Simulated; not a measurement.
# KSn: a trial structure relaxed, part 2 of 3

Aim: relax KSn from this start, FeO type (R-3m, No. 166), and see where it ends.

DFT PBE, scalar-relativistic, plane waves, PAW.

## Step 3: Rough relaxation on the coarse mesh (candidate A)

input.yaml

```yaml
crystal:
  lattice:
    - [2.26597876, 1.3082634471, 3.7562128671]
    - [-2.26597876, 1.3082634471, 3.7562128671]
    - [0.0, -2.6165268942, 3.7562128671]
  atoms:
    - { symbol: K, position: [0.0, 0.0, 0.0] }
    - { symbol: Sn, position: [0.5, 0.5, 0.5] }
basis:
  ecutwfc: 420
kpoints:
  mp_grid: { grid: [6, 6, 6] }
hamiltonian:
  xc: pbe
scf:
  occupations: { method: gaussian, width: 0.1 }
  lower_state_search: "off"
output:
  forces: true
  stress: true
  eigenvalues: true
relax:
  adjacent_minimum: "off"
  f_tol: 0.04
  max_steps: 70
  cell: { stress_tol: 0.4 }
```

Command:

```
$ dft run input.yaml --threads 1 --pin off --max-ram 2560MiB --backend cpu --events-out ev --progress --plain --runs-dir out
```

The program printed:

```text
Warning: RAYON_NUM_THREADS=1 ignored (pool sized by the plan → 1); use --threads N
Engine: dft, x86_64-unknown-linux-gnu
Pseudopotentials: kind: paw
Pseudopotential: K, paw, valence charge 9, recommended cutoff 420 eV (normal), K.paw
Pseudopotential: Sn, paw, valence charge 14, recommended cutoff 420 eV (normal), Sn.paw
Functional definition: PBE
  parameter kappa = 0.804
  parameter beta = 0.06672455060314922
  exchange = pbe_x(kappa = kappa, mu = beta*pi^2/3)
  correlation = pbe_c(beta = beta)
Crystal: 2 atoms, lattice volume = 66.812 Å³
Basis set: ecut = 420 eV, 1303 PW (Γ), exchange–correlation on 64×64×64 points (8 copies of the dense FFT grid, shifted against one another)
Bands: 16, of which v1, the nominal top of the filled ones, is band 12 counted from 1 (11 counted from 0)
Symmetry: 12 space group operations
Space group: R-3m (ITA 166), of the structure as read, at distance tolerance 4.1e-5 Å
k-points: 32 of 216
Non-local potential: K, projectors of the file, l = 0: 3, l = 1: 2, l = 2: 2
Non-local potential: Sn, projectors of the file, l = 0: 2, l = 1: 2, l = 2: 2, l = 3: 2
PAW form: soft (Blöchl's): semilocal exchange-correlation on the pseudo side does not see the compensation charge
PAW one-centre angular grid: K, 110 points (default); XC on 64 Gauss nodes
PAW one-centre angular grid: Sn, 590 points (default); XC on 64 Gauss nodes
Initial density: superposition of atomic densities (neutral atoms: chi_scale 0, normalization atom), corrected by the library's trained network
Initial wavefunctions: pseudopotential atomic-orbital guess
Functional: x = pbe(κ = 0.804, μ = 0.2195149727645171), c = pbe(β = 0.06672455060314922)
SCF iter   1: F=—  HF=-7560.678963 eV  |F-HF|=—  |Δ(HF+E_count)|=         —  Δρ=9.12e-4  dr2=6.21e-4  ethr=1.77e-3  ⟨swp⟩=6.4  Hψ=2884  notcnv=0
preconditioner: auto → Kerker (q_TF=auto, 2.284 Å⁻¹)  [metal: Δε(μ)=0.027 eV  Ē_g=12.842 eV  σ=0.100 eV  W_gap=0.15  n_scr=14 (ndim 8)  ℏωp=15.1 eV  f_vac=0.000  D(μ)=3.77/eV (n_scr^D=26)]
SCF iter   2: F=—  HF=-7560.678023 eV  |F-HF|=—  |Δ(HF+E_count)|=   9.40e-4  Δρ=6.78e-4  dr2=4.78e-4  ethr=2.70e-6  ⟨swp⟩=2.2  Hψ=1102  notcnv=0
SCF iter   3: F=—  HF=-7560.678052 eV  |F-HF|=—  |Δ(HF+E_count)|=   2.93e-5  Δρ=3.34e-4  dr2=5.58e-5  ethr=2.08e-6  ⟨swp⟩=2.0  Hψ=831  notcnv=0  defer=1
SCF iter   4: F=—  HF=-7560.678036 eV  |F-HF|=—  |Δ(HF+E_count)|=   1.60e-5  Δρ=2.13e-4  dr2=2.31e-5  ethr=2.43e-7  ⟨swp⟩=2.8  Hψ=832  notcnv=0  defer=1
SCF iter   5: F=—  HF=-7560.678023 eV  |F-HF|=—  |Δ(HF+E_count)|=   1.38e-5  Δρ=4.02e-5  dr2=1.28e-6  ethr=1.00e-7  ⟨swp⟩=2.0  Hψ=831  notcnv=0
SCF iter   6: F=-7560.678023 eV  HF=-7560.678023 eV  |F-HF|=2.33e-8  |Δ(HF+E_count)|=   4.42e-8  Δρ=7.82e-6  dr2=5.95e-8  ethr=4.35e-10  ⟨swp⟩=5.3  Hψ=2827  notcnv=0
SCF 1 converged in 6 iterations: F = -7560.678023 eV  dr2 = 5.95e-8
relax step   1: F+E_penalty+E_count = -7560.67802258 eV  Δ(F+E_penalty+E_count) = +0.000e0 eV  max|allowed force component| = 6.679e-29 eV/Å  Δτ_max = 0.0000 Å  P = +6.488 GPa  Ω = 66.812 Å³  (6 SCF iters, dr2 threshold 1.00e-7 eV, accepted)
Crystal: 2 atoms, lattice volume = 76.191 Å³
Basis set: ecut = 420 eV, 1465 PW (Γ), exchange–correlation on 64×64×64 points (8 copies of the dense FFT grid, shifted against one another)
Initial density: handed on by an earlier stage of this run
Initial wavefunctions: those handed on with the density
iter 1 solved again at ethr=3.56e-5 eV; its pass at ethr=3.10e-3 eV (dr2=8.19e-3 eV) is discarded
SCF iter   1: F=—  HF=-7560.941247 eV  |F-HF|=—  |Δ(HF+E_count)|=         —  Δρ=2.19e-3  dr2=8.32e-3  ethr=3.56e-5  ⟨swp⟩=1.0  Hψ=3921  notcnv=0
preconditioner: auto → Kerker (q_TF=auto, 2.235 Å⁻¹)  [metal: Δε(μ)=0.016 eV  Ē_g=12.628 eV  σ=0.100 eV  W_gap=0.09  n_scr=14 (ndim 8)  ℏωp=14.1 eV  f_vac=0.000  D(μ)=3.52/eV (n_scr^D=26)]
SCF iter   2: F=—  HF=-7560.939170 eV  |F-HF|=—  |Δ(HF+E_count)|=   2.08e-3  Δρ=1.36e-3  dr2=3.46e-3  ethr=3.56e-5  ⟨swp⟩=1.0  Hψ=516  notcnv=0
SCF iter   3: F=—  HF=-7560.937775 eV  |F-HF|=—  |Δ(HF+E_count)|=   1.39e-3  Δρ=3.08e-4  dr2=1.61e-4  ethr=1.51e-5  ⟨swp⟩=2.0  Hψ=593  notcnv=0
SCF iter   4: F=—  HF=-7560.937725 eV  |F-HF|=—  |Δ(HF+E_count)|=   5.00e-5  Δρ=1.04e-4  dr2=9.71e-6  ethr=7.00e-7  ⟨swp⟩=2.8  Hψ=848  notcnv=0
SCF iter   5: F=—  HF=-7560.937728 eV  |F-HF|=—  |Δ(HF+E_count)|=   3.37e-6  Δρ=3.15e-5  dr2=9.90e-7  ethr=4.22e-8  ⟨swp⟩=2.8  Hψ=846  notcnv=0
SCF iter   6: F=-7560.937729 eV  HF=-7560.937729 eV  |F-HF|=1.90e-8  |Δ(HF+E_count)|=   5.87e-7  Δρ=4.22e-6  dr2=1.22e-8  ethr=8.70e-10  ⟨swp⟩=7.1  Hψ=2486  notcnv=0
SCF 2 converged in 6 iterations: F = -7560.937729 eV  dr2 = 1.22e-8
relax step   2: F+E_penalty+E_count = -7560.93772910 eV  Δ(F+E_penalty+E_count) = -2.597e-1 eV  max|allowed force component| = 2.062e-28 eV/Å  Δτ_max = 0.0000 Å  P = +2.740 GPa  Ω = 76.191 Å³  energy of the carried Pulay correction = -5.589e-4 eV  (6 SCF iters, dr2 threshold 2.00e-7 eV, accepted)
Crystal: 2 atoms, lattice volume = 84.556 Å³
Basis set: ecut = 420 eV, 1675 PW (Γ), exchange–correlation on 64×64×64 points (8 copies of the dense FFT grid, shifted against one another)
iter 1 solved again at ethr=2.80e-5 eV; its pass at ethr=3.10e-3 eV (dr2=6.44e-3 eV) is discarded
SCF iter   1: F=—  HF=-7561.032103 eV  |F-HF|=—  |Δ(HF+E_count)|=         —  Δρ=1.74e-3  dr2=6.43e-3  ethr=2.80e-5  ⟨swp⟩=1.1  Hψ=3903  notcnv=0
preconditioner: auto → Kerker (q_TF=auto, 2.196 Å⁻¹)  [metal: Δε(μ)=0.030 eV  Ē_g=6.609 eV  σ=0.100 eV  W_gap=0.17  n_scr=14 (ndim 8)  ℏωp=9.0 eV  f_vac=0.000  D(μ)=3.52/eV (n_scr^D=26)]
SCF iter   2: F=—  HF=-7561.030471 eV  |F-HF|=—  |Δ(HF+E_count)|=   1.63e-3  Δρ=1.09e-3  dr2=2.71e-3  ethr=2.80e-5  ⟨swp⟩=1.0  Hψ=512  notcnv=0
SCF iter   3: F=—  HF=-7561.029302 eV  |F-HF|=—  |Δ(HF+E_count)|=   1.17e-3  Δρ=2.82e-4  dr2=1.49e-4  ethr=1.18e-5  ⟨swp⟩=2.0  Hψ=602  notcnv=0
SCF iter   4: F=—  HF=-7561.029259 eV  |F-HF|=—  |Δ(HF+E_count)|=   4.28e-5  Δρ=1.03e-4  dr2=1.20e-5  ethr=6.47e-7  ⟨swp⟩=3.0  Hψ=861  notcnv=0
SCF iter   5: F=—  HF=-7561.029261 eV  |F-HF|=—  |Δ(HF+E_count)|=   2.06e-6  Δρ=2.67e-5  dr2=1.02e-6  ethr=5.20e-8  ⟨swp⟩=2.8  Hψ=839  notcnv=0
SCF iter   6: F=-7561.029262 eV  HF=-7561.029262 eV  |F-HF|=8.57e-9  |Δ(HF+E_count)|=   3.75e-7  Δρ=4.82e-6  dr2=3.61e-8  ethr=8.70e-10  ⟨swp⟩=7.4  Hψ=2693  notcnv=0
SCF 3 converged in 6 iterations: F = -7561.029262 eV  dr2 = 3.61e-8
relax step   3: F+E_penalty+E_count = -7561.02926155 eV  Δ(F+E_penalty+E_count) = -9.153e-2 eV  max|allowed force component| = 1.346e-28 eV/Å  Δτ_max = 0.0000 Å  P = +0.804 GPa  Ω = 84.556 Å³  energy of the carried Pulay correction = -9.993e-4 eV  (6 SCF iters, dr2 threshold 2.00e-7 eV, accepted)
[... from here on, the SCF cycles and remarks between the steps are left out ...]
relax step   4: F+E_penalty+E_count = -7561.04870990 eV  Δ(F+E_penalty+E_count) = -1.945e-2 eV  max|allowed force component| = 7.363e-30 eV/Å  Δτ_max = 0.0000 Å  P = +0.053 GPa  Ω = 89.036 Å³  energy of the carried Pulay correction = -1.216e-3 eV  (6 SCF iters, dr2 threshold 2.00e-7 eV, accepted)
relax step   5: F+E_penalty+E_count = -7561.06826901 eV  Δ(F+E_penalty+E_count) = -1.956e-2 eV  max|allowed force component| = 3.008e-28 eV/Å  Δτ_max = 0.0000 Å  P = -0.437 GPa  Ω = 91.537 Å³  energy of the carried Pulay correction = -1.332e-3 eV  (6 SCF iters, dr2 threshold 2.00e-7 eV, accepted)
relax step   6: F+E_penalty+E_count = -7561.10630077 eV  Δ(F+E_penalty+E_count) = -3.803e-2 eV  max|allowed force component| = 3.492e-31 eV/Å  Δτ_max = 0.0000 Å  P = -0.747 GPa  Ω = 91.170 Å³  energy of the carried Pulay correction = -1.315e-3 eV  (6 SCF iters, dr2 threshold 2.00e-7 eV, accepted)
relax step   7: F+E_penalty+E_count = -7561.15777901 eV  Δ(F+E_penalty+E_count) = -5.148e-2 eV  max|allowed force component| = 6.942e-29 eV/Å  Δτ_max = 0.0000 Å  P = -1.200 GPa  Ω = 89.715 Å³  energy of the carried Pulay correction = -1.247e-3 eV  (6 SCF iters, dr2 threshold 2.00e-7 eV, accepted)
relax step   8: F+E_penalty+E_count = -7561.21348519 eV  Δ(F+E_penalty+E_count) = -5.571e-2 eV  max|allowed force component| = 1.367e-28 eV/Å  Δτ_max = 0.0000 Å  P = -1.890 GPa  Ω = 87.089 Å³  energy of the carried Pulay correction = -1.122e-3 eV  (6 SCF iters, dr2 threshold 2.00e-7 eV, accepted)
relax step   9: F+E_penalty+E_count = -7561.30418010 eV  Δ(F+E_penalty+E_count) = -9.069e-2 eV  max|allowed force component| = 8.415e-30 eV/Å  Δτ_max = 0.0000 Å  P = -1.062 GPa  Ω = 79.208 Å³  energy of the carried Pulay correction = -7.221e-4 eV  (6 SCF iters, dr2 threshold 2.00e-7 eV, accepted)
relax step  10: F+E_penalty+E_count = -7561.36605507 eV  Δ(F+E_penalty+E_count) = -6.187e-2 eV  max|allowed force component| = 6.469e-29 eV/Å  Δτ_max = 0.0000 Å  P = -0.311 GPa  Ω = 72.266 Å³  energy of the carried Pulay correction = -3.326e-4 eV  (6 SCF iters, dr2 threshold 2.00e-7 eV, accepted)
relax step  11: F+E_penalty+E_count = -7561.40224968 eV  Δ(F+E_penalty+E_count) = -3.619e-2 eV  max|allowed force component| = 6.311e-29 eV/Å  Δτ_max = 0.0000 Å  P = -0.503 GPa  Ω = 66.468 Å³  energy of the carried Pulay correction = +2.386e-5 eV  (7 SCF iters, dr2 threshold 2.00e-7 eV, accepted)
relax step  12: F+E_penalty+E_count = -7561.36170635 eV  Δ(F+E_penalty+E_count) = +4.054e-2 eV  max|allowed force component| = 1.262e-29 eV/Å  Δτ_max = 0.0000 Å  P = +3.525 GPa  Ω = 58.388 Å³  energy of the carried Pulay correction = +5.752e-4 eV  (6 SCF iters, dr2 threshold 2.00e-7 eV, rejected (line search))
relax step  13: F+E_penalty+E_count = -7561.40536361 eV  Δ(F+E_penalty+E_count) = -3.114e-3 eV  max|allowed force component| = 1.262e-28 eV/Å  Δτ_max = 0.0000 Å  P = -0.210 GPa  Ω = 65.095 Å³  energy of the carried Pulay correction = +1.128e-4 eV  (8 SCF iters, accepted)
relax step  14: F+E_penalty+E_count = -7561.61577926 eV  Δ(F+E_penalty+E_count) = -2.104e-1 eV  max|allowed force component| = 1.515e-28 eV/Å  Δτ_max = 0.0000 Å  P = +3.117 GPa  Ω = 65.095 Å³  stress off target by 9.37e0 GPa  SCF on the basis re-selected at this cell (its energy is not comparable with the rows above)  (7 SCF iters)
relax step  15: F+E_penalty+E_count = -7561.68174854 eV  Δ(F+E_penalty+E_count) = -6.597e-2 eV  max|allowed force component| = 2.104e-29 eV/Å  Δτ_max = 0.0000 Å  P = +3.163 GPa  Ω = 63.789 Å³  energy of the carried Pulay correction = +8.671e-5 eV  (5 SCF iters, dr2 threshold 2.00e-7 eV, accepted)
relax step  16: F+E_penalty+E_count = -7561.76552633 eV  Δ(F+E_penalty+E_count) = -8.378e-2 eV  max|allowed force component| = 1.178e-28 eV/Å  Δτ_max = 0.0000 Å  P = +2.333 GPa  Ω = 64.701 Å³  energy of the carried Pulay correction = +2.939e-5 eV  (4 SCF iters, dr2 threshold 2.00e-7 eV, accepted)
relax step  17: F+E_penalty+E_count = -7561.84697774 eV  Δ(F+E_penalty+E_count) = -8.145e-2 eV  max|allowed force component| = 6.837e-29 eV/Å  Δτ_max = 0.0000 Å  P = +1.491 GPa  Ω = 65.567 Å³  energy of the carried Pulay correction = -2.335e-5 eV  (5 SCF iters, dr2 threshold 2.00e-7 eV, accepted)
relax step  18: F+E_penalty+E_count = -7561.89259211 eV  Δ(F+E_penalty+E_count) = -4.561e-2 eV  max|allowed force component| = 1.515e-28 eV/Å  Δτ_max = 0.0000 Å  P = +0.378 GPa  Ω = 67.909 Å³  energy of the carried Pulay correction = -1.675e-4 eV  (5 SCF iters, dr2 threshold 2.00e-7 eV, accepted)
relax step  19: F+E_penalty+E_count = -7561.90750242 eV  Δ(F+E_penalty+E_count) = -1.491e-2 eV  max|allowed force component| = 1.367e-28 eV/Å  Δτ_max = 0.0000 Å  P = +0.265 GPa  Ω = 66.988 Å³  energy of the carried Pulay correction = -1.069e-4 eV  (5 SCF iters, dr2 threshold 2.00e-7 eV, accepted)
relax step  20: F+E_penalty+E_count = -7561.90895281 eV  Δ(F+E_penalty+E_count) = -1.450e-3 eV  max|allowed force component| = 2.524e-29 eV/Å  Δτ_max = 0.0000 Å  P = -0.001 GPa  Ω = 68.046 Å³  energy of the carried Pulay correction = -1.728e-4 eV  (4 SCF iters, dr2 threshold 2.00e-7 eV, accepted)
Basis set: ecut = 420 eV, 1305 PW (Γ), exchange–correlation on 90×90×90 points (8 copies of the dense FFT grid, shifted against one another)
iter 1 solved again at ethr=1.20e-6 eV; its pass at ethr=3.10e-3 eV (dr2=2.76e-4 eV) is discarded
SCF iter   1: F=—  HF=-7561.910103 eV  |F-HF|=—  |Δ(HF+E_count)|=         —  Δρ=1.06e-4  dr2=1.44e-6  ethr=1.20e-6  ⟨swp⟩=2.9  Hψ=4319  notcnv=0
preconditioner: auto → none  [insulator: Δε(μ)=0.141 eV  Ē_g=6.699 eV  σ=0.100 eV  W_gap=0.67  n_scr=16 (ndim 8)  ℏωp=10.1 eV  f_vac=0.000  D(μ)=1.51/eV (n_scr^D=2)  ε∞_Penn≈3.3]
SCF iter   2: F=—  HF=-7561.910124 eV  |F-HF|=—  |Δ(HF+E_count)|=   2.08e-5  Δρ=5.19e-5  dr2=2.78e-7  ethr=6.24e-9  ⟨swp⟩=2.7  Hψ=905  notcnv=0
SCF iter   3: F=—  HF=-7561.910126 eV  |F-HF|=—  |Δ(HF+E_count)|=   1.92e-6  Δρ=1.03e-5  dr2=1.48e-8  ethr=1.21e-9  ⟨swp⟩=2.2  Hψ=741  notcnv=0
SCF iter   4: F=-7561.910126 eV  HF=-7561.910126 eV  |F-HF|=1.75e-9  |Δ(HF+E_count)|=   8.41e-8  Δρ=1.51e-6  dr2=5.85e-10  ethr=5.57e-12  ⟨swp⟩=4.2  Hψ=2527  notcnv=0
SCF 21 converged in 4 iterations: F = -7561.910126 eV  dr2 = 5.85e-10
relax step  21: F+E_penalty+E_count = -7561.91012596 eV  Δ(F+E_penalty+E_count) = -1.173e-3 eV  max|allowed force component| = 1.683e-29 eV/Å  Δτ_max = 0.0000 Å  P = +0.033 GPa  Ω = 68.046 Å³  stress off target by 9.17e-2 GPa  SCF on the basis re-selected at this cell (its energy is not comparable with the rows above)  (4 SCF iters)
basis re-selected at this cell: Δ(F+E_penalty+E_count) = -1.173e-3 eV, ΔP = +0.034 GPa vs the last step (what re-selecting the basis moved, of the pressure what is left beyond the Pulay correction that the steps carried, after the strain that the cell walked since its last selection, with what the two solves' SCF thresholds leave and, on support functions, any second-order correction that the steps lacked; it is no measure of the basis error at this ecutwfc). The dense FFT grid was sized anew with the basis: this SCF ran on 45×45×45 points, the steps before it on 40×40×40, so part of this shift can come from that change (see relax.cell in the input reference). This SCF's stress stands 9.17e-2 GPa from its target on what of the cell is left free (relax.cell.stress_tol is 4.00e-1 GPa) and its largest allowed force component is 1.68e-29 eV/Å (relax.f_tol is 4.00e-2 eV/Å): within both
SCF converged after 4 iterations
Free energy (F): -7561.910126 eV
Harris-Foulkes:  -7561.910126 eV  (|F-HF|=1.75e-9)
Internal energy: -7561.902563 eV  (E = F + TS)
E sigma→0 (E₀):  -7561.906345 eV
Entropy (-TS):   -0.007563 eV (-3.781 meV/atom)
Fermi energy:    6.763355 eV
--- Per-component energies (eV) ---
  E_band       = -226.018964
  E_kinetic    = 439.666038
  E_local      = -1639.520436  (includes V_loc(G=0)·N_el)
  E_nonlocal   = -19.695105
  E_hartree    = 818.245420
  E_xc         = -517.116754
  E_vxc        = -260.039579  (∫ρ·V_xc dr)
  E_paw        = -4917.340387  (= ΣΔE_a)
  E_vpaw       = -382.920577  (= ΣTr[D̂ρ^β])
  E_aug_tail   = -0.000003  (compensation charges beyond the density's cutoff)
  E_ewald      = -1726.141335
  E_smearing   = -0.007563  (= −TS)
  E_closure    = 0.000000  (closes the sum)
  Σ components = -7561.910126   (vs F -7561.910126, Δ=0.00e0)
--- Forces (eV/Å), atoms counted from 1 ---
  atom   1  K     -0.00000000     0.00000000    -0.00000000
  atom   2  Sn     0.00000000    -0.00000000     0.00000000
  max |Σ_I F_I| component: 3.37e-29 eV/Å
--- Stress (GPa, compression-positive) ---
        0.004095      -0.000000      -0.000000
       -0.000000       0.004095       0.000000
       -0.000000       0.000000       0.091693
  P = ⅓ Tr σ = 0.0333 GPa (0.333 kbar)
--- Band table (eV; the first three rows and the last of 32) ---
  k-point 0: bands = ["-24.7237", "-14.5174", "-14.5174", "-14.3916", "-14.3769", "-14.3769", "-8.1602", "-8.0001", "-8.0001", "-1.7016", "5.2331", "6.8845", "12.2969", "12.2969", "12.3220", "12.3220"]
  k-point 1: bands = ["-24.7050", "-14.5198", "-14.4992", "-14.3858", "-14.3805", "-14.3791", "-8.1576", "-8.1295", "-8.0332", "-1.2766", "5.4393", "7.5593", "9.4596", "11.2517", "11.4428", "12.8092"]
  k-point 2: bands = ["-24.6672", "-14.5268", "-14.4625", "-14.4035", "-14.3833", "-14.3566", "-8.4550", "-8.0984", "-8.0675", "-0.0796", "5.9205", "6.0571", "8.9972", "10.0562", "10.4077", "12.7749"]
  k-point 31: bands = ["-24.7236", "-14.5175", "-14.5175", "-14.3921", "-14.3770", "-14.3770", "-8.1813", "-7.9998", "-7.9998", "-1.4759", "3.8472", "9.0630", "11.5894", "11.5894", "12.0768", "13.0262"]
--- Relaxed structure (19 steps of the walk, 18 accepted, 2 SCFs on fresh bases) ---
  F+E_penalty+E_count = -7561.91012596 eV   max|allowed force component| = 1.683e-29 eV/Å   (the final SCF, on the basis selected at the relaxed cell)
  cell:  # Å, volume = 68.0455 Å³
    - [1.8021218986319265, 1.040455563287662, 6.048399366502217]
    - [-1.8021218986319265, 1.040455563287662, 6.048399366502217]
    - [-1.8998725419415616e-32, -2.080911126575324, 6.048399366502217]
  atoms:
    - { symbol: K, position: [2.2080644338030436e-35, 1.4375360540942546e-35, 3.509612432171019e-35] }
    - { symbol: Sn, position: [0.49999999999999983, 0.49999999999999983, 0.49999999999999983] }
```

Run time: 48 s. Hardware: 1 thread of Intel Xeon Platinum 8488C (Sapphire Rapids), shared host; peak memory 0.44 GiB.

Step by step:

```
step  energy from step 1 (eV/cell)  largest force component (eV/Å)  pressure (GPa)  volume (Å³)
   1                        0.0000                          0.0000            6.49        66.81
   2                       -0.2597                          0.0000            2.74        76.19
   3                       -0.3512                          0.0000            0.80        84.56
   4                       -0.3707                          0.0000            0.05        89.04
   5                       -0.3902                          0.0000           -0.44        91.54
   6                       -0.4283                          0.0000           -0.75        91.17
   7                       -0.4798                          0.0000           -1.20        89.71
   8                       -0.5355                          0.0000           -1.89        87.09
   9                       -0.6262                          0.0000           -1.06        79.21
  10                       -0.6880                          0.0000           -0.31        72.27
  11                       -0.7242                          0.0000           -0.50        66.47
  12                       -0.6837                          0.0000            3.53        58.39
  13                       -0.7273                          0.0000           -0.21        65.09
  14                       -0.9378                          0.0000            3.12        65.09
  15                       -1.0037                          0.0000            3.16        63.79
  16                       -1.0875                          0.0000            2.33        64.70
  17                       -1.1690                          0.0000            1.49        65.57
  18                       -1.2146                          0.0000            0.38        67.91
  19                       -1.2295                          0.0000            0.26        66.99
  20                       -1.2309                          0.0000            0.00        68.05
  21                       -1.2321                          0.0000            0.03        68.05
```

Step 1 is the start. Steps 14, 21 each repeat the geometry before them on a plane-wave basis chosen anew, so the energy can jump there without any move. Step 12 was tried and not accepted.

Lengths and angles in the start's conventional setting:

|  | before | after | change |
| --- | --- | --- | --- |
| a (Å) | 4.532 | 3.604 | -20.5 % |
| b (Å) | 4.532 | 3.604 | -20.5 % |
| c (Å) | 11.269 | 18.145 | +61.0 % |
| volume (Å³/atom) | 33.41 | 34.02 | +1.8 % |
| shortest distance (Å) | 3.221 | 3.604 | +11.9 % |
| space group (0.01 Å) | R-3m | R-3m | same |

Forces and stress were held to the start's 12 operations: a distortion of lower symmetry was not tested.

[end of part 2 of 3]
